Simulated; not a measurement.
# BClH₄N₂ (built from SMILES NB(N)Cl): search for a transition state

Wanted: the transition state of a 1,2-elimination (form N2–H4 and break B1–N2, N3–H4). The guess is relaxed with those distances held, a saddle search follows, and vibrations and two downhill relaxations check it.

The runs use an electronic-structure code, Gaussian basis; PBE0-D4, def2-SVP first, then def2-TZVP.

115 further runs of the same task are left out: 1 that didn't finish, 114 set aside as unsound or not needed.

## (1) Starting geometry

The guess: 8 atoms, charge 0, spin multiplicity 1.

Atoms are counted from 1 here; the program's logs count them from 0.

Bond lengths: B1–N3 1.339 Å, B1–Cl5 1.693 Å, N2–H6 1.010 Å, N2–H7 1.010 Å, N3–H8 1.005 Å. Angles: N3–B1–Cl5 145.1°, H6–N2–H7 110.0°, B1–N3–H8 134.8°.

As a file:

```xyz
8
BClH4N2
B    -0.6573    0.2269    0.3846
N     0.8814    0.4217   -0.5332
N    -0.5620   -1.1079    0.3537
H     0.5709   -0.8712   -0.3289
Cl   -1.5838    1.5415    0.9133
H     0.8157    0.8209   -1.4583
H     1.6568    0.8336   -0.0344
H    -1.1217   -1.8655    0.7031
```

Distances that are to change: N2–H4 1.35 Å, B1–N2 1.80 Å, N3–H4 1.34 Å.

## (2) Relaxing the guess with the reacting distances held

hold/in.yaml reads:

```yaml
crystal:
  periodic: [false, false, false]
  atoms:
    - {symbol: B, position_ang: [-0.657300, 0.226900, 0.384600]}
    - {symbol: N, position_ang: [0.881400, 0.421700, -0.533200]}
    - {symbol: N, position_ang: [-0.562000, -1.107900, 0.353700]}
    - {symbol: H, position_ang: [0.570900, -0.871200, -0.328900]}
    - {symbol: Cl, position_ang: [-1.583800, 1.541500, 0.913300]}
    - {symbol: H, position_ang: [0.815700, 0.820900, -1.458300]}
    - {symbol: H, position_ang: [1.656800, 0.833600, -0.034400]}
    - {symbol: H, position_ang: [-1.121700, -1.865500, 0.703100]}
basis:
  gaussian: {orbitals: def2-SVP}
hamiltonian: {xc: pbe0, dispersion: d4}
relax: {f_tol: 0.08, max_steps: 120, escape_saddle: false, constraints: [{distance: [1, 3]}, {distance: [0, 1]}, {distance: [2, 3]}]}
```

On the command line:

```bash
dft run in.yaml --threads 2 --pin off --events-out ev --progress --plain --max-ram 4352MiB
```

Further steps of the session: A starting Hessian; Saddle search in the small basis; Saddle search in triple zeta; Vibrations at the point found; Relaxing after a step of 0.30 Å one way along the mode; Relaxing after a step of 0.30 Å the other way along the mode.

Before running it: what results should come out? Wanted: imaginary mode; barrier from the start side; barrier from the end side; energy of the step; pairs that change; zero-point energy at the saddle.

The runs gave:

| quantity | value |
| --- | --- |
| imaginary mode | 1549i cm⁻¹ |
| barrier from the start side | 2.543 eV |
| barrier from the end side | 0.542 eV |
| energy of the step | +2.001 eV |
| pairs that change | N2–H4 formed, B1–N2 loosened, N3–H4 broken |
| zero-point energy at the saddle | 1.499 eV |

In words: The point has a single imaginary mode (1549i cm⁻¹), as a transition state must. It joins the planned start and end. A bond meant to break is only loosened at the end: the products stay bound as an adduct. At PBE0-D4/def2-TZVP the electronic barrier is 2.543 eV, about 99 kT at 298 K, and the step runs 2.001 eV uphill. The barrier is thin enough for tunnelling; the leading (Wigner) term alone is a factor of 3.3 at 298 K. Lower complexes than these ends may exist.

Cost: 122 of the runs behind this (inputs of 4 to 8 atoms) needed 0.1 s to 1.7 min of wall time each (median 2.6 s), on 2 threads of Arm Neoverse V1. For example: PBE0-D4/def2-SVP (5 runs, 8 atoms), 1.1 to 46 s each; PBE0-D4/def2-TZVP relaxation (2 runs, 4 atoms), 1.6 to 13 s each; PBE0-D4/def2-TZVP (2 runs, 8 atoms), 32 to 48 s each; PBE0-D4/def2-TZVP vibrational analysis (5 runs, 4 to 8 atoms), 2.7 s to 1.7 min each. This isn't a like-for-like benchmark. The hosts were shared with other jobs. The program was a development build.
